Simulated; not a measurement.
# Zr2Al3N: one candidate of a structure search, part 3 of 3

Aim: relax a trial structure of Zr2Al3N and see where it ends.

DFT PBE, scalar-relativistic, plane waves, PAW.

## 6. Full relaxation

The end of the coarse run is made exact in the group found at a tolerance of 0.06 Å and reduced to its primitive cell.

input.yaml

```yaml
crystal:
  lattice:
    - [5.2640337911, 0.0, 0.0]
    - [-2.6320168955, 4.5587869895, 0.0]
    - [0.0, 0.0, 6.8137875393]
  atoms:
    - { symbol: Zr, position: [0.0, 0.0, 0.7798503108] }
    - { symbol: Zr, position: [0.0, 0.0, 0.2201496892] }
    - { symbol: Al, position: [0.5, 0.0, 0.0] }
    - { symbol: Al, position: [0.0, 0.5, 0.0] }
    - { symbol: Al, position: [0.5, 0.5, 0.0] }
    - { symbol: "N", position: [0.0, 0.0, 0.5] }
basis:
  ecutwfc: 420
kpoints:
  mp_grid: { grid: [12, 12, 6] }
hamiltonian:
  xc: pbe
scf:
  occupations: { method: gaussian, width: 0.1 }
output:
  forces: true
  stress: true
  eigenvalues: true
  write_density: true
  write_potential: true
  elf: true
  volumetric_format: npy
relax:
  adjacent_minimum: "off"
  f_tol: 0.01
  max_steps: 80
  cell: { stress_tol: 0.05 }
```

On the command line:

```bash
> dft run input.yaml --threads 1 --pin off --max-ram 2560MiB --backend cpu --events-out ev --progress --plain --runs-dir out
```

The program printed:

```text
Warning: RAYON_NUM_THREADS=1 ignored (pool sized by the plan → 1); use --threads N
Engine: dft, aarch64-unknown-linux-gnu
Pseudopotentials: kind: paw
Pseudopotential: Zr, paw, valence charge 12, recommended cutoff 420 eV (normal), Zr.paw
Pseudopotential: Al, paw, valence charge 3, recommended cutoff 420 eV (normal), Al.paw
Pseudopotential: N, paw, valence charge 5, recommended cutoff 420 eV (normal), N.paw
Functional definition: PBE
  parameter kappa = 0.804
  parameter beta = 0.06672455060314922
  exchange = pbe_x(kappa = kappa, mu = beta*pi^2/3)
  correlation = pbe_c(beta = beta)
Crystal: 6 atoms, lattice volume = 163.515 Å³
Basis set: ecut = 420 eV, 3209 PW (Γ), exchange–correlation on 72×72×96 points (8 copies of the dense FFT grid, shifted against one another)
Bands: 25, of which v1, the nominal top of the filled ones, is band 19 counted from 1 (18 counted from 0)
Symmetry: 24 space group operations
Space group: P6/mmm (ITA 191), of the structure as read, at distance tolerance 5.5e-5 Å
k-points: 76 of 864
Non-local potential: Zr, projectors of the file, l = 0: 3, l = 1: 2, l = 2: 2, l = 3: 2
Non-local potential: Al, projectors of the file, l = 0: 2, l = 1: 2, l = 2: 1
Non-local potential: N, projectors of the file, l = 0: 2, l = 1: 2, l = 2: 1
PAW form: soft (Blöchl's): semilocal exchange-correlation on the pseudo side does not see the compensation charge
PAW one-centre angular grid: Zr, 590 points (default); XC on 64 Gauss nodes
PAW one-centre angular grid: Al, 110 points (default); XC on 64 Gauss nodes
PAW one-centre angular grid: N, 110 points (default); XC on 64 Gauss nodes
Initial density: superposition of atomic densities (neutral atoms: chi_scale 0, normalization atom), corrected by the library's trained network
Initial wavefunctions: pseudopotential atomic-orbital guess
Functional: x = pbe(κ = 0.804, μ = 0.2195149727645171), c = pbe(β = 0.06672455060314922)
SCF iter   1: F=—  HF=-10364.085184 eV  |F-HF|=—  |Δ(HF+E_count)|=         —  Δρ=7.08e-3  dr2=2.69e-1  ethr=1.77e-3  ⟨swp⟩=6.5  Hψ=9478  notcnv=0
preconditioner: auto → LDOS  [metal: Δε(μ)=0.021 eV  Ē_g=5.378 eV  σ=0.100 eV  W_gap=0.12  n_scr=22 (ndim 8)  ℏωp=13.6 eV  f_vac=0.129  D(μ)=1.81/eV (n_scr^D=8)  β→1.0]
SCF iter   2: F=—  HF=-10364.177538 eV  |F-HF|=—  |Δ(HF+E_count)|=   9.24e-2  Δρ=1.67e-2  dr2=8.30e-1  ethr=7.09e-4  ⟨swp⟩=3.9  Hψ=4882  notcnv=0  defer=94  recentre
SCF iter   3: F=—  HF=-10364.047253 eV  |F-HF|=—  |Δ(HF+E_count)|=   1.30e-1  Δρ=6.48e-3  dr2=1.39e-1  ethr=7.09e-4  ⟨swp⟩=2.9  Hψ=3872  notcnv=0  defer=74
SCF iter   4: F=—  HF=-10364.023135 eV  |F-HF|=—  |Δ(HF+E_count)|=   2.41e-2  Δρ=6.75e-4  dr2=7.59e-4  ethr=3.66e-4  ⟨swp⟩=2.0  Hψ=3093  notcnv=0  defer=90
SCF iter   5: F=—  HF=-10364.023592 eV  |F-HF|=—  |Δ(HF+E_count)|=   4.57e-4  Δρ=2.15e-4  dr2=9.47e-5  ethr=2.00e-6  ⟨swp⟩=2.0  Hψ=2701  notcnv=0  defer=90
SCF iter   6: F=—  HF=-10364.023536 eV  |F-HF|=—  |Δ(HF+E_count)|=   5.56e-5  Δρ=4.15e-5  dr2=3.68e-6  ethr=2.49e-7  ⟨swp⟩=2.0  Hψ=2582  notcnv=0  defer=90
SCF iter   7: F=—  HF=-10364.023539 eV  |F-HF|=—  |Δ(HF+E_count)|=   2.80e-6  Δρ=1.69e-5  dr2=5.21e-7  ethr=9.67e-9  ⟨swp⟩=2.0  Hψ=3100  notcnv=0  defer=90
SCF iter   8: F=-10364.023539 eV  HF=-10364.023539 eV  |F-HF|=8.66e-9  |Δ(HF+E_count)|=   6.40e-8  Δρ=3.70e-6  dr2=1.55e-8  ethr=2.63e-10  ⟨swp⟩=15.5  Hψ=15215  notcnv=0
SCF 1 converged in 8 iterations: F = -10364.023539 eV  dr2 = 1.55e-8
relax step   1: F+E_penalty+E_count = -10364.02353891 eV  Δ(F+E_penalty+E_count) = +0.000e0 eV  max|allowed force component| = 3.579e-2 eV/Å  Δτ_max = 0.0000 Å  P = +0.005 GPa  Ω = 163.515 Å³  (8 SCF iters, dr2 threshold 1.00e-7 eV, accepted)
Crystal: 6 atoms, lattice volume = 162.880 Å³
Basis set: ecut = 420 eV, 3161 PW (Γ), exchange–correlation on 72×72×96 points (8 copies of the dense FFT grid, shifted against one another)
Initial density: handed on by an earlier stage of this run
Initial wavefunctions: those handed on with the density
iter 1 solved again at ethr=1.90e-5 eV; its pass at ethr=3.10e-3 eV (dr2=7.24e-3 eV) is discarded
SCF iter   1: F=—  HF=-10364.023063 eV  |F-HF|=—  |Δ(HF+E_count)|=         —  Δρ=1.84e-3  dr2=7.88e-3  ethr=1.90e-5  ⟨swp⟩=2.0  Hψ=10840  notcnv=0
preconditioner: auto → LDOS  [metal: Δε(μ)=0.020 eV  Ē_g=5.394 eV  σ=0.100 eV  W_gap=0.11  n_scr=22 (ndim 8)  ℏωp=13.6 eV  f_vac=0.126  D(μ)=1.92/eV (n_scr^D=8)  β→1.0]
SCF iter   2: F=—  HF=-10364.032362 eV  |F-HF|=—  |Δ(HF+E_count)|=   9.30e-3  Δρ=4.66e-3  dr2=6.22e-2  ethr=1.90e-5  ⟨swp⟩=3.0  Hψ=3554  notcnv=0  recentre
SCF iter   3: F=—  HF=-10364.021891 eV  |F-HF|=—  |Δ(HF+E_count)|=   1.05e-2  Δρ=9.96e-4  dr2=2.09e-3  ethr=1.90e-5  ⟨swp⟩=2.8  Hψ=3643  notcnv=0  defer=2
SCF iter   4: F=—  HF=-10364.021557 eV  |F-HF|=—  |Δ(HF+E_count)|=   3.34e-4  Δρ=1.49e-4  dr2=1.04e-5  ethr=5.51e-6  ⟨swp⟩=2.0  Hψ=2768  notcnv=0  defer=2
SCF iter   5: F=—  HF=-10364.021482 eV  |F-HF|=—  |Δ(HF+E_count)|=   7.51e-5  Δρ=2.57e-5  dr2=9.32e-7  ethr=2.73e-8  ⟨swp⟩=2.3  Hψ=2925  notcnv=0  defer=2
SCF iter   6: F=-10364.021482 eV  HF=-10364.021482 eV  |F-HF|=2.70e-8  |Δ(HF+E_count)|=   4.34e-7  Δρ=4.56e-6  dr2=2.47e-8  ethr=8.70e-10  ⟨swp⟩=13.6  Hψ=15628  notcnv=0
SCF 2 converged in 6 iterations: F = -10364.021482 eV  dr2 = 2.47e-8
relax step   2: F+E_penalty+E_count = -10364.02148229 eV  Δ(F+E_penalty+E_count) = +2.057e-3 eV  max|allowed force component| = 2.335e-1 eV/Å  Δτ_max = 0.0164 Å  P = +0.195 GPa  Ω = 162.880 Å³  energy of the carried Pulay correction = +3.417e-4 eV  (6 SCF iters, dr2 threshold 3.31e-7 eV, rejected (line search))
Crystal: 6 atoms, lattice volume = 163.597 Å³
iter 1 solved again at ethr=1.12e-5 eV; its pass at ethr=3.10e-3 eV (dr2=4.27e-3 eV) is discarded
SCF iter   1: F=—  HF=-10364.025648 eV  |F-HF|=—  |Δ(HF+E_count)|=         —  Δρ=1.35e-3  dr2=4.57e-3  ethr=1.12e-5  ⟨swp⟩=2.1  Hψ=10843  notcnv=0
preconditioner: auto → LDOS  [metal: Δε(μ)=0.012 eV  Ē_g=5.395 eV  σ=0.100 eV  W_gap=0.07  n_scr=22 (ndim 8)  ℏωp=13.6 eV  f_vac=0.126  D(μ)=1.87/eV (n_scr^D=8)  β→1.0]
SCF iter   2: F=—  HF=-10364.031362 eV  |F-HF|=—  |Δ(HF+E_count)|=   5.71e-3  Δρ=3.68e-3  dr2=3.88e-2  ethr=1.12e-5  ⟨swp⟩=3.0  Hψ=3399  notcnv=0  recentre
SCF iter   3: F=—  HF=-10364.024937 eV  |F-HF|=—  |Δ(HF+E_count)|=   6.43e-3  Δρ=7.10e-4  dr2=1.15e-3  ethr=1.12e-5  ⟨swp⟩=2.9  Hψ=3246  notcnv=0
SCF iter   4: F=—  HF=-10364.024744 eV  |F-HF|=—  |Δ(HF+E_count)|=   1.93e-4  Δρ=9.68e-5  dr2=4.72e-6  ethr=3.02e-6  ⟨swp⟩=2.0  Hψ=2840  notcnv=0
SCF iter   5: F=—  HF=-10364.024674 eV  |F-HF|=—  |Δ(HF+E_count)|=   6.96e-5  Δρ=2.01e-5  dr2=4.98e-7  ethr=1.24e-8  ⟨swp⟩=2.2  Hψ=2785  notcnv=0
SCF iter   6: F=—  HF=-10364.024675 eV  |F-HF|=—  |Δ(HF+E_count)|=   4.18e-7  Δρ=3.14e-6  dr2=1.27e-8  ethr=1.31e-9  ⟨swp⟩=2.1  Hψ=3086  notcnv=0
SCF iter   7: F=—  HF=-10364.024675 eV  |F-HF|=—  |Δ(HF+E_count)|=   8.04e-9  Δρ=9.52e-7  dr2=2.16e-9  ethr=3.34e-11  ⟨swp⟩=2.2  Hψ=2849  notcnv=0
SCF iter   8: F=-10364.024675 eV  HF=-10364.024675 eV  |F-HF|=0.00e0  |Δ(HF+E_count)|=  7.55e-10  Δρ=1.63e-7  dr2=5.45e-11  ethr=1.00e-12  ⟨swp⟩=7.9  Hψ=11726  notcnv=0
SCF 3 converged in 8 iterations: F = -10364.024675 eV  dr2 = 5.45e-11
relax step   3: F+E_penalty+E_count = -10364.02467480 eV  Δ(F+E_penalty+E_count) = -1.136e-3 eV  max|allowed force component| = 1.446e-2 eV/Å  Δτ_max = 0.0049 Å  P = -0.009 GPa  Ω = 163.597 Å³  energy of the carried Pulay correction = -4.419e-5 eV  (8 SCF iters, accepted)
Crystal: 6 atoms, lattice volume = 163.591 Å³
iter 1 solved again at ethr=3.43e-8 eV; its pass at ethr=3.10e-3 eV (dr2=1.30e-5 eV) is discarded
SCF iter   1: F=—  HF=-10364.024762 eV  |F-HF|=—  |Δ(HF+E_count)|=         —  Δρ=8.92e-5  dr2=1.24e-5  ethr=3.43e-8  ⟨swp⟩=2.0  Hψ=10558  notcnv=0
preconditioner: auto → LDOS  [metal: Δε(μ)=0.010 eV  Ē_g=5.389 eV  σ=0.100 eV  W_gap=0.06  n_scr=22 (ndim 8)  ℏωp=13.6 eV  f_vac=0.126  D(μ)=1.88/eV (n_scr^D=8)  β→1.0]
SCF iter   2: F=—  HF=-10364.024709 eV  |F-HF|=—  |Δ(HF+E_count)|=   5.33e-5  Δρ=2.21e-4  dr2=1.13e-4  ethr=3.25e-8  ⟨swp⟩=3.0  Hψ=3419  notcnv=0
SCF iter   3: F=—  HF=-10364.024689 eV  |F-HF|=—  |Δ(HF+E_count)|=   1.93e-5  Δρ=3.91e-5  dr2=5.41e-6  ethr=3.25e-8  ⟨swp⟩=3.0  Hψ=2980  notcnv=0
SCF iter   4: F=—  HF=-10364.024688 eV  |F-HF|=—  |Δ(HF+E_count)|=   9.96e-7  Δρ=5.60e-6  dr2=6.42e-8  ethr=1.42e-8  ⟨swp⟩=2.3  Hψ=2778  notcnv=0
SCF iter   5: F=-10364.024688 eV  HF=-10364.024688 eV  |F-HF|=1.66e-10  |Δ(HF+E_count)|=   2.23e-9  Δρ=8.09e-7  dr2=1.36e-9  ethr=3.44e-11  ⟨swp⟩=8.6  Hψ=11555  notcnv=0
SCF 4 converged in 5 iterations: F = -10364.024688 eV  dr2 = 1.36e-9
relax step   4: F+E_penalty+E_count = -10364.02468846 eV  Δ(F+E_penalty+E_count) = -1.365e-5 eV  max|allowed force component| = 6.898e-3 eV/Å  Δτ_max = 0.0002 Å  P = +0.009 GPa  Ω = 163.591 Å³  energy of the carried Pulay correction = -4.093e-5 eV  (5 SCF iters, dr2 threshold 1.31e-8 eV, accepted)
Initial wavefunctions: pseudopotential atomic-orbital guess (no wavefunctions were taken with the density)
iter 1 solved again at ethr=3.25e-7 eV; its pass at ethr=3.10e-3 eV (dr2=1.24e-4 eV) is discarded
SCF iter   1: F=—  HF=-10364.024730 eV  |F-HF|=—  |Δ(HF+E_count)|=         —  Δρ=1.13e-5  dr2=2.00e-8  ethr=3.25e-7  ⟨swp⟩=3.4  Hψ=15236  notcnv=0
eigensolver tolerance schedule: the retry pair's looser diagonalisation over-reported the residual by 6183.66 of it (diagonalisation noise at 1.85 of the residual, at the tolerance the schedule requests for it); recorded, not acted on — ethr = c·dr2/N_el stays at c = 1.0e-1
preconditioner: auto → LDOS  [metal: Δε(μ)=0.010 eV  Ē_g=5.388 eV  σ=0.100 eV  W_gap=0.06  n_scr=22 (ndim 8)  ℏωp=13.6 eV  f_vac=0.126  D(μ)=1.88/eV (n_scr^D=8)  β→1.0]
SCF iter   2: F=—  HF=-10364.024662 eV  |F-HF|=—  |Δ(HF+E_count)|=   6.76e-5  Δρ=3.71e-6  dr2=2.16e-8  ethr=5.26e-11  ⟨swp⟩=3.3  Hψ=4390  notcnv=0
SCF iter   3: F=—  HF=-10364.024662 eV  |F-HF|=—  |Δ(HF+E_count)|=   1.10e-8  Δρ=5.36e-6  dr2=7.41e-8  ethr=5.26e-11  ⟨swp⟩=2.6  Hψ=3077  notcnv=0  recentre
SCF iter   4: F=—  HF=-10364.024662 eV  |F-HF|=—  |Δ(HF+E_count)|=   1.43e-8  Δρ=9.42e-7  dr2=7.63e-10  ethr=5.26e-11  ⟨swp⟩=2.0  Hψ=2681  notcnv=0
SCF iter   5: F=-10364.024662 eV  HF=-10364.024662 eV  |F-HF|=7.28e-12  |Δ(HF+E_count)|=   1.79e-9  Δρ=7.65e-8  dr2=1.50e-11  ethr=1.00e-12  ⟨swp⟩=6.5  Hψ=11392  notcnv=0
SCF 5 converged in 5 iterations: F = -10364.024662 eV  dr2 = 1.50e-11
relax step   5: F+E_penalty+E_count = -10364.02466201 eV  Δ(F+E_penalty+E_count) = +2.645e-5 eV  max|allowed force component| = 6.992e-3 eV/Å  Δτ_max = 0.0000 Å  P = +0.009 GPa  Ω = 163.591 Å³  stress off target by 3.13e-2 GPa  SCF on the basis re-selected at this cell (its energy is not comparable with the rows above)  (5 SCF iters)
basis re-selected at this cell: Δ(F+E_penalty+E_count) = +2.645e-5 eV, ΔP = -0.000 GPa vs the last step (what re-selecting the basis moved, of the pressure what is left beyond the Pulay correction that the steps carried, after the strain that the cell walked since its last selection, with what the two solves' SCF thresholds leave and, on support functions, any second-order correction that the steps lacked; it is no measure of the basis error at this ecutwfc). This SCF's stress stands 3.13e-2 GPa from its target on what of the cell is left free (relax.cell.stress_tol is 5.00e-2 GPa) and its largest allowed force component is 6.99e-3 eV/Å (relax.f_tol is 1.00e-2 eV/Å): within both
SCF converged after 5 iterations
Free energy (F): -10364.024662 eV
Harris-Foulkes:  -10364.024662 eV  (|F-HF|=7.28e-12)
Internal energy: -10364.015256 eV  (E = F + TS)
E sigma→0 (E₀):  -10364.019959 eV
Entropy (-TS):   -0.009406 eV (-1.568 meV/atom)
Fermi energy:    4.968855 eV
--- Per-component energies (eV) ---
  E_band       = -418.061316
  E_kinetic    = 860.188172
  E_local      = -2914.231351  (includes V_loc(G=0)·N_el)
  E_nonlocal   = 238.738016
  E_hartree    = 1063.832501
  E_xc         = -498.569283
  E_vxc        = -539.387017  (∫ρ·V_xc dr)
  E_paw        = -7437.810784  (= ΣΔE_a)
  E_vpaw       = -191.034337  (= ΣTr[D̂ρ^β])
  E_aug_tail   = 0.000138  (compensation charges beyond the density's cutoff)
  E_ewald      = -1676.162666
  E_smearing   = -0.009406  (= −TS)
  E_closure    = 0.000000  (closes the sum)
  Σ components = -10364.024662   (vs F -10364.024662, Δ=0.00e0)
--- Forces (eV/Å), atoms counted from 1 ---
  atom   1  Zr     0.00000000     0.00000000     0.00699187
  atom   2  Zr     0.00000000     0.00000000    -0.00699187
  atom   3  Al     0.00000000     0.00000000     0.00000000
  atom   4  Al    -0.00000000    -0.00000000     0.00000000
  atom   5  Al     0.00000000     0.00000000     0.00000000
  atom   6  N      0.00000000     0.00000000     0.00000000
  max |Σ_I F_I| component: 1.45e-19 eV/Å
--- Stress (GPa, compression-positive) ---
       -0.002011      -0.000000       0.000000
        0.000000      -0.002011       0.000000
        0.000000       0.000000       0.031321
  P = ⅓ Tr σ = 0.0091 GPa (0.091 kbar)
--- Band table (eV; the first three rows and the last of 76) ---
  k-point 0: bands = ["-44.0924", "-44.0345", "-22.7202", "-22.1371", "-22.1371", "-22.1040", "-22.0642", "-22.0642", "-7.6421", "-3.0451", "1.7232", "1.7232", "2.0470", "2.4396", "2.4511", "2.6432", "2.6432", "3.6281", "3.6281", "4.9158", "5.4452", "5.4452", "7.0380", "7.3921", "7.3921"]
  k-point 1: bands = ["-44.0916", "-44.0353", "-22.6921", "-22.1364", "-22.1351", "-22.1351", "-22.0663", "-22.0663", "-7.5904", "-3.0640", "1.7354", "1.8166", "1.8166", "2.3296", "2.4408", "2.6508", "2.6508", "3.4381", "3.4381", "5.4126", "5.4126", "5.4482", "7.1985", "7.5793", "7.5793"]
  k-point 2: bands = ["-44.0899", "-44.0370", "-22.6231", "-22.2139", "-22.1304", "-22.1304", "-22.0710", "-22.0710", "-7.4828", "-3.1069", "1.2061", "2.0871", "2.0871", "2.2060", "2.4435", "2.6663", "2.6663", "2.9956", "2.9956", "5.3489", "5.3489", "6.4241", "7.5060", "8.0061", "8.0061"]
  k-point 75: bands = ["-44.0890", "-44.0379", "-22.5753", "-22.2649", "-22.1308", "-22.1308", "-22.0752", "-22.0752", "-7.4188", "-1.3488", "-1.3488", "-0.0987", "1.6754", "2.3604", "2.3604", "3.7212", "3.7212", "4.3072", "4.3072", "4.9443", "6.4045", "6.4045", "6.8608", "6.8608", "7.7969"]
--- Relaxed structure (4 steps of the walk, 3 accepted, 1 SCFs on fresh bases) ---
  F+E_penalty+E_count = -10364.02466201 eV   max|allowed force component| = 6.992e-3 eV/Å   (the final SCF, on the basis selected at the relaxed cell)
  cell:  # Å, volume = 163.5908 Å³
    - [5.274391156139367, -2.892443450567513e-11, 0.0]
    - [-2.6371955780446346, 4.567756730727129, 0.0]
    - [0.0, 0.0, 6.790213763915591]
  atoms:
    - { symbol: Zr, position: [-7.88202545703606e-36, -6.784384211957272e-37, 0.7805359011760162] }
    - { symbol: Zr, position: [-1.5705574823759636e-35, -1.2835321491082328e-37, 0.2194640988239837] }
    - { symbol: Al, position: [0.5, -4.0389678347315804e-28, 0.0] }
    - { symbol: Al, position: [-2.7755575615628914e-17, 0.5, 0.0] }
    - { symbol: Al, position: [0.5, 0.5000000000000001, 0.0] }
    - { symbol: N, position: [-3.936099565624942e-35, -2.6587451641990633e-36, 0.49999999999999994] }
```

It took 1.9 min on 1 thread of Arm Neoverse V2, shared host; peak memory 0.57 GiB.

Relaxation path:

| step | energy from step 1 (eV/cell) | largest force component (eV/Å) | pressure (GPa) | volume (Å³) |
| --- | --- | --- | --- | --- |
| 1 | 0.0000 | 0.0358 | 0.00 | 163.51 |
| 2 | 0.0021 | 0.2335 | 0.19 | 162.88 |
| 3 | -0.0011 | 0.0145 | -0.01 | 163.60 |
| 4 | -0.0011 | 0.0069 | 0.01 | 163.59 |
| 5 | -0.0011 | 0.0070 | 0.01 | 163.59 |

Step 1 is the start. Step 5 repeats the geometry before it on a plane-wave basis chosen anew for that cell, so its energy need not be comparable with the rows above. Step 2 was tried and not accepted.

|  | before | after | change |
| --- | --- | --- | --- |
| a (Å) | 5.264 | 5.274 | +0.2 % |
| b (Å) | 5.264 | 5.274 | +0.2 % |
| c (Å) | 6.814 | 6.790 | -0.3 % |
| volume (Å³/atom) | 27.25 | 27.27 | 0.0 % |
| shortest distance (Å) | 1.907 | 1.905 | -0.1 % |
| space group (0.01 Å) | P6/mmm | P6/mmm | same |

The run keeps the 24 symmetry operations of the start, so it could not have lowered the symmetry.

Density in a lattice plane of the grid's cell (edges 5.27 and 6.79 Å, at 1.000 of the third edge), which holds Zr and Al and N.

Values in e/Å³, 12 rows by 10 columns:
```
0.97 0.47 0.21 0.23 0.19 0.11 0.19 0.23 0.21 0.47
4.02 2.67 0.38 0.15 0.14 0.14 0.14 0.15 0.38 2.67
3.42 3.22 0.40 0.08 0.06 0.06 0.06 0.08 0.40 3.22
1.88 0.90 0.15 0.04 0.02 0.02 0.02 0.04 0.15 0.90
2.16 0.96 0.19 0.04 0.01 0.01 0.01 0.04 0.19 0.96
3.58 1.98 0.27 0.04 0.01 0.00 0.01 0.04 0.27 1.98
2.16 0.96 0.19 0.04 0.01 0.01 0.01 0.04 0.19 0.96
1.88 0.90 0.15 0.04 0.02 0.02 0.02 0.04 0.15 0.90
3.42 3.22 0.40 0.08 0.06 0.06 0.06 0.08 0.40 3.22
4.02 2.67 0.38 0.15 0.14 0.14 0.14 0.15 0.38 2.67
0.97 0.47 0.21 0.23 0.19 0.11 0.19 0.23 0.21 0.47
0.15 0.15 0.19 0.25 0.12 0.07 0.12 0.25 0.19 0.15
```
Columns run along the first of these edges and rows up along the second, over one cell in 10 and 12 even steps from the bottom left corner. Atoms in the plane (fractional): Zr at (1.00, 0.78), Zr at (1.00, 0.22), Al at (0.50, 0.00), N at (1.00, 0.50).

ELF in the same plane.

Ten even steps from '0' (0.00) to '9' (0.83):
```
221258830103885212
974236873237863247
998424787778742489
159612577777521695
269711345554311796
887300123332100378
542110000100001124
887642000000024678
689974100000147998
049975200000257994
689974100000147998
887642000000024678
542110000100001124
887300123332100378
269711345554311796
159612577777521695
998424787778742489
974236873237863247
221258830103885212
001368721412786310
```
Columns run along the first of these edges and rows up along the second, over one cell in 18 and 20 even steps from the bottom left corner. Atoms in the plane (fractional): Zr at (1.00, 0.78), Zr at (1.00, 0.22), Al at (0.50, 0.00), N at (1.00, 0.50).

Both are smooth fields of the valence electrons: close to the nuclei they are not physical.

Outside the cores ELF peaks at 0.83 beside N, off the lines to its neighbours, 0.7 Å from N; 0.82 in the shell around N, 0.6 Å from N; 0.79 on the Al–Al line, 1.3 Å from Al.

## 7. Variant: occupations.method tetrahedron_uncorrected, ecutwfc left out, width left out

input.yaml

```yaml
crystal:
  lattice:
    - [5.2743911561, 0.0, 0.0]
    - [-2.637195578, 4.5677567307, 0.0]
    - [0.0, 0.0, 6.7902137639]
  atoms:
    - { symbol: Zr, position: [0.0, 0.0, 0.7805359012] }
    - { symbol: Zr, position: [0.0, 0.0, 0.2194640988] }
    - { symbol: Al, position: [0.5, 0.0, 0.0] }
    - { symbol: Al, position: [0.0, 0.5, 0.0] }
    - { symbol: Al, position: [0.5, 0.5, 0.0] }
    - { symbol: "N", position: [0.0, 0.0, 0.5] }
kpoints:
  mp_grid: { grid: [12, 12, 6] }
hamiltonian:
  xc: pbe
scf:
  occupations: { method: tetrahedron_uncorrected }
output:
  forces: true
  eigenvalues: true
  stress: true
```

On the command line:

```bash
> dft run input.yaml --threads 1 --pin off --max-ram 2560MiB --backend cpu --events-out ev --progress --plain --runs-dir out
```

The program printed, shortened:

```text
Warning: RAYON_NUM_THREADS=1 ignored (pool sized by the plan → 1); use --threads N
[...]
[... 5 set-up lines as earlier in the session ...]
[...]
Crystal: 6 atoms, lattice volume = 163.591 Å³
[...]
  atom   3  Al     0.00000000    -0.00000000     0.00000000
  atom   4  Al     0.00000000    -0.00000000     0.00000000
  atom   5  Al     0.00000000    -0.00000000     0.00000000
  atom   6  N     -0.00000000    -0.00000000     0.00000000
[...]
--- Stress (GPa, compression-positive) ---
       -0.010066      -0.000000       0.000000
        0.000000      -0.010066       0.000000
        0.000000       0.000000       0.028602
  P = ⅓ Tr σ = 0.0028 GPa (0.028 kbar)
--- Band table (eV; the first three rows and the last of 76) ---
[... band rows left out ...]
[...]
```

Run time: 20 s. Hardware: 1 thread of Arm Neoverse V2, shared host; peak memory 0.53 GiB.

| run | ending | energy change | pressure (GPa) | gap (eV) | force (eV/Å) | cycles | time |
| --- | --- | --- | --- | --- | --- | --- | --- |
| step 6 | converged | 0 | 0.0 | 0.00 | 0.01 | - | 1.9 min |
| variant | converged | +0.2 meV/atom (σ→0) | 0.0 | 0.00 | 0.02 | 9 | 20 s |

Changing the smearing leaves the energy as it was (+0.2 meV/atom).

## 8. Summary of results

What follows sums up all 3 parts. Changes of volume or cell count from the first structure of part 1.

| quantity | value |
| --- | --- |
| symmetry at the end (tolerance 0.05 Å) | space group P6/mmm (No. 191) |
| conventional cell | a = 5.274 Å, b = 5.274 Å, c = 6.790 Å, α = 90.00°, β = 90.00°, γ = 120.00° |
| volume | 27.27 Å³/atom |
| energy over the elements (uncorrected; H, N, O, F and Cl as molecules) | +0.03 eV/atom |
| gap on the mesh | none (metal) |

The symmetry goes from space group P-62m (No. 189) to space group P6/mmm (No. 191), and the volume per atom grows by 86.9 % from the first guess. The formation energy of this structure is too near zero to say whether it is bound against the elements. No finished test with a distortion of lower symmetry is shown, so the end may be a saddle point. Where forces pass 15 eV/Å atoms stand far too close, the PAW spheres overlap strongly and those numbers are rough. Other magnetic orders were not searched.
